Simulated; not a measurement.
# interstitial O in Si: molecular dynamics, part 2 of 3

The start is relaxed first. Runs: 300 steps of 1 fs under a Nosé-Hoover thermostat at 1200 K; 180 steps of 1 fs under a Langevin thermostat at 1680 K. The host cell (diamond) has 16 atoms; the extra atom is the last.

DFT PBE, plane waves, PAW, scalar-relativistic, collinear spin.

### 6 Frames and traces

The trajectory, every 16 steps (energies from step 0); msd is the mean square displacement from the start, the centre of mass held:

```
time (fs)  T (K)  potential energy change (meV/atom)  conserved energy change (meV/atom)  msd Si (Å²)  msd O (Å²)
      0.0   1200                                 0.0                                0.00        0.000       0.000
     16.0    399                                99.1                                0.18        0.015       0.017
     32.0    852                                53.7                                0.11        0.022       0.055
     48.0    625                               102.6                                0.21        0.044       0.056
     64.0    467                               133.5                                0.26        0.067       0.002
     80.0    905                                94.4                                0.18        0.073       0.034
     96.0    664                               135.5                                0.20        0.082       0.035
    112.0    842                               127.1                                0.13        0.075       0.037
    128.0   1216                               102.3                                0.18        0.056       0.058
    144.0   1032                               146.3                                0.30        0.045       0.142
    160.0   1216                               140.4                                0.25        0.037       0.072
    176.0   1602                               111.6                                0.22        0.036       0.046
    192.0   1040                               187.8                                0.35        0.056       0.023
    208.0   1429                               149.8                                0.32        0.066       0.096
    224.0    969                               212.2                                0.50        0.090       0.140
    240.0   1200                               189.1                                0.38        0.107       0.094
    256.0   1235                               190.4                                0.35        0.119       0.014
    272.0   1070                               214.9                                0.36        0.122       0.015
    288.0   1216                               205.8                                0.39        0.107       0.019
    300.0   1264                               208.8                                0.45        0.090       0.010
```

time (fs), T (K) and a bar:
```
      0.0       1200 ###################
     13.0        476 
     26.0        553 ##
     39.0        975 #############
     52.0        488 
     65.0        484 
     78.0        938 ############
     91.0        688 #####
    104.0        588 ###
    117.0        853 ##########
    130.0       1289 #####################
    143.0       1065 ###############
    157.0       1149 #################
    170.0       1637 ##############################
    183.0       1196 ###################
    196.0       1099 ################
    209.0       1480 ##########################
    222.0       1090 ################
    235.0       1160 ##################
    248.0       1439 #########################
    261.0       1116 #################
    274.0       1107 ################
    287.0       1169 ##################
    300.0       1264 ####################
```

Pair distribution over the second half of the run:

```
r (Å)  g Si–Si  g Si–O
 0.68     0.00    0.00
 0.84     0.00    0.00
 1.00     0.00    0.00
 1.16     0.00    0.00
 1.32     0.00    0.00
 1.48     0.00    1.13
 1.64     0.00    2.91
 1.80     0.00    2.36
 1.96     0.00    0.52
 2.12     0.66    0.00
 2.28     3.27    0.00
 2.44     2.73    0.02
 2.60     0.69    0.34
 2.76     0.10    1.72
 2.92     0.07    2.09
 3.08     0.10    2.15
```

First peaks of g(r) that rise above 1 (not always the tallest), and, where a minimum follows, the mean number of second-named atoms round a first-named one up to the next minimum:

```
 pair  peak (Å)  height  minimum (Å)  neighbours
Si–Si      2.36     3.5            -           -
 Si–O      1.64     2.9         2.12         0.1
```

Maxima of the velocity power spectrum (cm⁻¹, relative height; resolution about 220 cm⁻¹): 420 (100).

### 7 Positions and forces

Positions (Å) and forces (eV/Å):

```xyz
17
Lattice="0.000 5.430 5.430 5.430 0.000 5.430 5.430 5.430 0.000" Properties=species:S:1:pos:R:3:forces:R:3 pbc="T T T" time_fs=50.0 T=541 dE=1.9499
Si    0.086    0.121   -0.162   -0.781   -1.983   -0.229
Si    1.253    1.371    1.231    0.563    1.277    2.102
Si    2.752    2.776    0.104    0.776   -0.478    0.596
Si    4.419    3.960    1.425   -1.028    1.111   -1.540
Si    2.608   -0.128    2.564   -1.835    0.508    1.121
Si    3.908    1.179    3.977    0.163    0.691    0.019
Si    5.344    2.839    3.101   -2.441    0.448    1.053
Si    6.739    4.112    4.372    0.045    2.089   -0.271
Si   -0.256    2.812    2.832    1.521   -1.463   -1.266
Si    1.322    4.092    3.853    0.865   -0.282    1.911
Si    3.066    5.312    2.892    0.303   -1.320   -0.865
Si    4.187    6.765    4.282   -0.680    0.673    0.527
Si    2.604    2.483    5.407   -0.771    0.622   -0.839
Si    3.852    3.895    6.774    0.605    0.383   -0.793
Si    5.390    5.488    5.780    0.089   -0.776    0.220
Si    7.069    6.499    7.006   -0.021    1.215    0.337
O     6.755    7.562    8.379    2.627   -2.712   -2.083
17
Lattice="0.000 5.430 5.430 5.430 0.000 5.430 5.430 5.430 0.000" Properties=species:S:1:pos:R:3:forces:R:3 pbc="T T T" time_fs=100.0 T=629 dE=2.4259
Si    0.012    0.046   -0.128    0.518    0.924   -0.889
Si    1.294    1.482    1.379   -0.678   -0.411   -1.734
Si    2.749    2.900    0.273    0.105   -1.012   -1.753
Si    4.363    4.084    1.279    0.886   -0.822    1.418
Si    2.274   -0.067    2.618    2.333   -1.303   -0.565
Si    3.779    1.171    3.870    1.838    0.654    0.033
Si    5.352    2.956    3.128    0.739   -1.767   -0.903
Si    6.782    4.366    4.416   -0.491   -1.589   -0.114
Si    0.010    2.679    2.719   -2.049    1.085    0.828
Si    1.448    4.000    4.039   -1.318    1.208   -0.918
Si    3.191    5.129    2.939   -0.330    1.242    0.236
Si    4.244    6.803    4.417   -0.508    0.311   -0.842
Si    2.486    2.455    5.213    0.883   -0.702    1.666
Si    3.779    3.899    6.563    0.284    0.029    1.847
Si    5.439    5.410    5.881   -1.015    0.518   -0.130
Si    7.189    6.444    6.926    0.126   -0.573    0.065
O     6.671    7.243    8.216   -1.323    2.207    1.754
17
Lattice="0.000 5.430 5.430 5.430 0.000 5.430 5.430 5.430 0.000" Properties=species:S:1:pos:R:3:forces:R:3 pbc="T T T" time_fs=150.0 T=958 dE=2.7364
Si   -0.057    0.038   -0.278    0.830    1.210    1.737
Si    1.248    1.441    1.292    0.775   -0.961   -0.312
Si    2.811    2.734   -0.062   -2.868    2.081    2.114
Si    4.343    4.051    1.219   -0.138   -1.204    0.557
Si    2.624   -0.089    2.779   -1.690    0.621   -0.436
Si    4.065    1.379    3.848   -2.500   -1.026    1.691
Si    5.452    2.781    3.012    1.869    0.993   -2.229
Si    6.512    4.239    4.291    1.721    1.348    1.651
Si   -0.144    2.721    2.713    3.258   -0.967    1.488
Si    1.345    4.059    4.133    1.284   -1.454   -0.801
Si    3.138    5.160    2.898   -0.602   -0.960   -0.164
Si    4.048    6.910    4.163    1.401   -2.328   -0.527
Si    2.692    2.541    5.517   -0.730   -0.737   -0.539
Si    3.921    3.860    6.987   -1.728    2.052   -1.956
Si    5.156    5.555    5.846    0.582   -0.361   -0.428
Si    7.026    6.318    7.053    0.948    1.059   -1.040
O     7.037    7.346    8.425   -2.411    0.634   -0.806
17
Lattice="0.000 5.430 5.430 5.430 0.000 5.430 5.430 5.430 0.000" Properties=species:S:1:pos:R:3:forces:R:3 pbc="T T T" time_fs=200.0 T=1193 dE=2.9479
Si    0.143    0.024   -0.037   -1.575   -1.468   -1.429
Si    1.518    1.202    1.201   -1.024    0.885    2.412
Si    2.390    2.795   -0.037    2.641   -0.700   -1.393
Si    4.237    3.718    1.070   -0.188    1.189   -0.655
Si    2.527    0.083    2.911    1.719    0.721    0.893
Si    4.091    1.540    4.242   -0.015   -0.319   -0.984
Si    5.364    3.050    2.855    0.036   -0.596    1.902
Si    6.631    4.488    4.482   -1.083   -0.626   -1.565
Si    0.163    2.548    2.852   -0.978    0.200   -0.815
Si    1.564    3.856    4.222   -1.382    0.261   -0.220
Si    2.879    4.874    2.647    0.663    1.065   -0.224
Si    3.980    6.598    3.949   -0.721    1.113    0.064
Si    2.701    2.615    5.749    2.007    1.524   -0.675
Si    3.954    4.152    7.144    0.974   -1.375   -0.204
Si    5.137    5.685    5.707   -0.739   -0.332    0.910
Si    7.116    6.362    6.658   -1.967    0.262    3.237
O     6.662    7.536    8.066    1.632   -1.804   -1.255
17
Lattice="0.000 5.430 5.430 5.430 0.000 5.430 5.430 5.430 0.000" Properties=species:S:1:pos:R:3:forces:R:3 pbc="T T T" time_fs=250.0 T=1397 dE=2.8745
Si    0.054   -0.135   -0.043    1.847   -0.850    0.690
Si    1.365    1.217    1.528    1.501   -0.431   -2.137
Si    2.563    2.637   -0.315   -0.730   -0.479    0.864
Si    4.167    3.705    1.061   -0.765    0.383   -1.556
Si    2.880    0.261    3.150   -1.031   -0.683   -1.188
Si    4.248    1.501    4.474    1.038    0.024   -2.313
Si    5.206    3.081    2.869    2.750   -1.258    2.554
Si    6.647    4.507    4.308   -0.493   -0.700    0.167
Si    0.045    2.395    2.861   -1.045    0.917    0.022
Si    1.471    3.738    4.032    0.497    1.001    1.281
Si    2.805    4.926    2.482   -1.183    0.272   -0.679
Si    3.800    6.502    3.784    0.287    0.732    1.840
Si    3.023    2.783    5.657   -2.577    1.448    1.523
Si    4.207    4.178    7.261   -1.000   -1.109    0.310
Si    4.975    5.576    5.684    1.855    1.113   -0.745
Si    6.897    6.699    6.721    0.391   -0.100    1.234
O     6.737    7.568    8.248   -1.341   -0.280   -1.867
17
Lattice="0.000 5.430 5.430 5.430 0.000 5.430 5.430 5.430 0.000" Properties=species:S:1:pos:R:3:forces:R:3 pbc="T T T" time_fs=300.0 T=1264 dE=3.5489
Si    0.317   -0.374    0.021   -1.633    3.255    1.031
Si    1.425    1.288    1.452   -0.353   -0.908   -0.174
Si    2.516    2.534   -0.172    0.384    1.070    1.032
Si    4.118    3.843    1.056   -0.134   -0.743    1.775
Si    2.872    0.151    2.951   -0.875   -0.181    0.141
Si    4.227    1.403    4.351   -0.029    0.054    1.308
Si    5.395    3.033    3.213   -1.050   -2.177   -2.875
Si    6.739    4.298    4.305    1.429    2.074    1.072
Si   -0.099    2.443    2.794   -0.027    0.208    0.937
Si    1.441    3.941    3.994    0.903   -1.510   -1.845
Si    2.547    5.205    2.262    2.793   -2.549    2.059
Si    3.747    6.498    4.097    1.386   -0.641   -1.402
Si    2.766    2.959    5.722   -0.440   -1.749   -2.841
Si    4.075    4.064    7.098    1.488    1.204    0.512
Si    5.376    5.640    5.722   -2.846   -2.022   -1.750
Si    6.877    6.761    6.718    1.346    1.414   -3.884
O     6.763    7.365    8.123   -2.343    3.201    4.904
```

Reading of run 1. Against a set 1200 K the second half averages 1251 K with a spread of 188 K (in equilibrium 17 atoms would scatter by about 245 K, over a far longer run). The conserved energy strays from its start by at most 0.50 meV/atom, 0.4 % of the mean kinetic energy, which is good for a step of 1 fs. The farthest move is 0.58 Å, against a mean nearest distance of 2.3 Å at the start: no atom has changed site so far. The interstitial O17 strays up to 0.39 Å from where this run began and ends 0.10 Å from it (the host's drift taken out), so it has kept its site.

### 8 Run 2

180 steps of 1 fs under a Langevin thermostat at 1680 K, starting from the last frame of an earlier run, with new velocities.

File input.yaml:

```yaml
crystal:
  lattice:
    - [0.0, 5.43, 5.43]
    - [5.43, 0.0, 5.43]
    - [5.43, 5.43, 0.0]
  atoms:
    - { symbol: Si, position: [-0.06165269, 0.06560714, -0.00723587] }
    - { symbol: Si, position: [0.121021, 0.14633698, 0.11613286] }
    - { symbol: Si, position: [-0.01412101, -0.01754421, 0.48088046] }
    - { symbol: Si, position: [0.07188751, 0.12255693, 0.63584185] }
    - { symbol: Si, position: [0.0212472, 0.52226142, 0.00661211] }
    - { symbol: Si, position: [0.14063934, 0.66068128, 0.11778518] }
    - { symbol: Si, position: [0.07827018, 0.51339834, 0.48022246] }
    - { symbol: Si, position: [0.17160432, 0.62117013, 0.61989143] }
    - { symbol: Si, position: [0.49139458, 0.02320548, -0.04144067] }
    - { symbol: Si, position: [0.59800092, 0.13761966, 0.12771942] }
    - { symbol: Si, position: [0.45296831, -0.03639541, 0.50549694] }
    - { symbol: Si, position: [0.63054901, 0.12388956, 0.56617317] }
    - { symbol: Si, position: [0.54469309, 0.50904278, 0.00033691] }
    - { symbol: Si, position: [0.65264854, 0.6545871, 0.09582451] }
    - { symbol: Si, position: [0.5512596, 0.50253822, 0.48751253] }
    - { symbol: Si, position: [0.60794373, 0.62925504, 0.63713942] }
    - { symbol: O, position: [0.80335924, 0.69250726, 0.55301121], spin: 1.0 }
magnetization:
  spin_polarized: true
basis:
  ecutwfc: 420.0
kpoints:
  mp_grid: { grid: [2, 2, 2] }
hamiltonian:
  xc: pbe
  pseudopotentials: { kind: paw, paw: { folder: soft_1 } }
scf:
  occupations: { method: fermi_dirac, width: 0.02 }
  lower_state_search: "off"
md:
  timestep: 1
  n_steps: 180
  ensemble: nvt_langevin
  temperature: 1680.0
  initial_velocities: maxwell_boltzmann
  seed: 533172
  friction: 0.05
```

Command:

```bash
$ dft run input.yaml --threads 1 --pin off --max-ram 3072MiB --backend cpu --events-out ev --progress --plain --runs-dir out
```

The program printed (excerpt; [...] marks lines left out):

```text
Warning: md: disabling space-group detection — thermal motion breaks the input geometry's symmetry, so no spatial operation reduces the k-mesh or symmetrises the density; time reversal is kept, so that k and −k are solved as one point where they differ and the mesh holds both, and exact [...]
Warning: RAYON_NUM_THREADS=1 ignored (pool sized by the plan → 1); use --threads N
[...]
Pseudopotentials: kind: paw
Pseudopotential: Si, paw, valence charge 4, recommended cutoff 420 eV (normal), <dir>
Pseudopotential: O, paw, valence charge 6, recommended cutoff 420 eV (normal), <dir>
Functional definition: PBE
[...]
Crystal: 17 atoms, lattice volume = 320.206 Å³
[...]
SCF iter  15: F=-10735.321408 eV  HF=-10735.321408 eV  |F-HF|=3.82e-11  |Δ(HF+E_count)|=   6.27e-9  Δρ=8.45e-8 (↑8.45e-8 ↓6.84e-8)  dr2=9.50e-11  dr2_m=4.95e-12  M=-0.000 μB ∫|m|=0.000 μB  ethr=3.86e-12  ⟨swp⟩=1.0  Hψ=2164  notcnv=0
WARN: the starting moments were not kept: the SCF closed with an absolute magnetisation of 4.0e-6 μB, where they sum to 1 μB in size (1 site). That is at most 0.1 of that sum. Measured as dr2_m measures the in/out step, that magnetisation stands 5.2e-13 eV from none, at or under the [...]
md step     0: t =     0.00 fs  T =  1581.2 K  F+E_penalty+E_count = -10735.32140800 eV  E_kin = 3.474509 eV  (15 SCF iters)
[...]
Starting moments: Σ|m| = 1 μB on 1 of 17 sites; this step starts from the density that it was given
[...]
```

### 9 The log goes on: dynamics from the last frame of the run before

The log, continued (excerpt; [...] marks lines left out):

```text
SCF iter   1: F=—  HF=-10735.216551 eV  |F-HF|=—  |Δ(HF+E_count)|=         —  Δρ=8.35e-4 (↑8.35e-4 ↓8.18e-4)  dr2=6.51e-3  dr2_m=5.52e-4  M=-0.000 μB ∫|m|=0.004 μB  β_m=0.30  ethr=7.63e-6  ⟨swp⟩=5.3  Hψ=4912  notcnv=0
[...]
spin=Collinear: Resta preconditioning applied to the charge; magnetization (m = ρ↑ − ρ↓) channel mixes plain (no charge-response kernel on spin).
[...]
  atom   3  Si    -0.31689948     1.79352744     1.42628612
  atom   4  Si    -2.01069337    -2.73158336     1.88859236
  atom   5  Si    -0.22028183     0.35159236     1.42053151
  atom   6  Si    -1.07310872    -0.70541906    -0.50866260
  atom   7  Si     0.98082660    -0.58286011    -2.69051899
  atom   8  Si     1.50974843    -0.17471307     0.57021963
[...]
--- MD trajectory: 180 steps, t = 0.0 → 180.0 fs ---
  final state: T = 1196.2 K   F+E_penalty+E_count = -10734.67605364 eV   E_kin = 2.628457 eV
```

Wall time 21 min (1 thread of Intel Xeon 6975P-C (Granite Rapids), shared host); peak memory 0.71 GiB.

### 10 What the atoms did

One step in 13; energies are changes from step 0; msd is the mean square displacement from the start, the centre of mass held:

```
time (fs)  T (K)  potential energy change (meV/atom)  msd O (Å²)  msd Si (Å²)
      0.0   1581                                 0.0       0.000        0.000
     13.0   1145                                26.0       0.009        0.016
     26.0   1643                                19.8       0.070        0.043
     39.0   1506                                16.4       0.021        0.066
     52.0   1715                                 5.7       0.042        0.069
     65.0   2180                               -10.1       0.227        0.077
     78.0   1909                                18.8       0.476        0.101
     91.0   1491                               119.2       0.700        0.115
    104.0   2675                                24.9       0.889        0.111
    117.0   2032                               -10.3       0.929        0.107
    130.0   2142                                 0.4       0.790        0.107
    143.0   1574                                22.2       0.546        0.118
    156.0   1869                               -12.3       0.293        0.119
    169.0   1825                                 5.2       0.188        0.132
    180.0   1196                                38.0       0.265        0.148
```

time (fs), T (K) and a bar:
```
      0.0       1581 ##########
      8.0       1447 ######
     16.0       1632 ###########
     23.0       1399 #####
     31.0       1829 ################
     39.0       1506 ########
     47.0       1612 ##########
     55.0       1952 ###################
     63.0       2080 ######################
     70.0       2303 ############################
     78.0       1909 ##################
     86.0       1639 ###########
     94.0       1516 ########
    102.0       2398 ##############################
    110.0       2209 #########################
    117.0       2032 #####################
    125.0       2085 ######################
    133.0       2337 ############################
    141.0       1573 #########
    149.0       1895 #################
    157.0       1885 #################
    164.0       1868 #################
    172.0       1625 ###########
    180.0       1196
```

Pair distribution over the second half of the run:

```
r (Å)  g Si–Si  g Si–O
 0.68     0.00    0.00
 0.84     0.00    0.00
 1.00     0.00    0.00
 1.16     0.00    0.00
 1.32     0.00    0.00
 1.48     0.00    0.40
 1.64     0.00    4.35
 1.80     0.00    1.92
 1.96     0.05    0.29
 2.12     1.02    0.00
 2.28     2.78    0.04
 2.44     2.49    0.64
 2.60     0.94    1.02
 2.76     0.14    1.10
 2.92     0.08    1.41
 3.08     0.03    1.49
```

First peaks of g(r) that rise above 1 (not always the tallest), and, where a minimum follows, the mean number of second-named atoms round a first-named one up to the next minimum:

```
 pair  peak (Å)  height  minimum (Å)  neighbours
Si–Si      2.36     2.8            -           -
 Si–O      1.64     4.4         2.12         0.1
```

(Continued in part 3 of 3.)
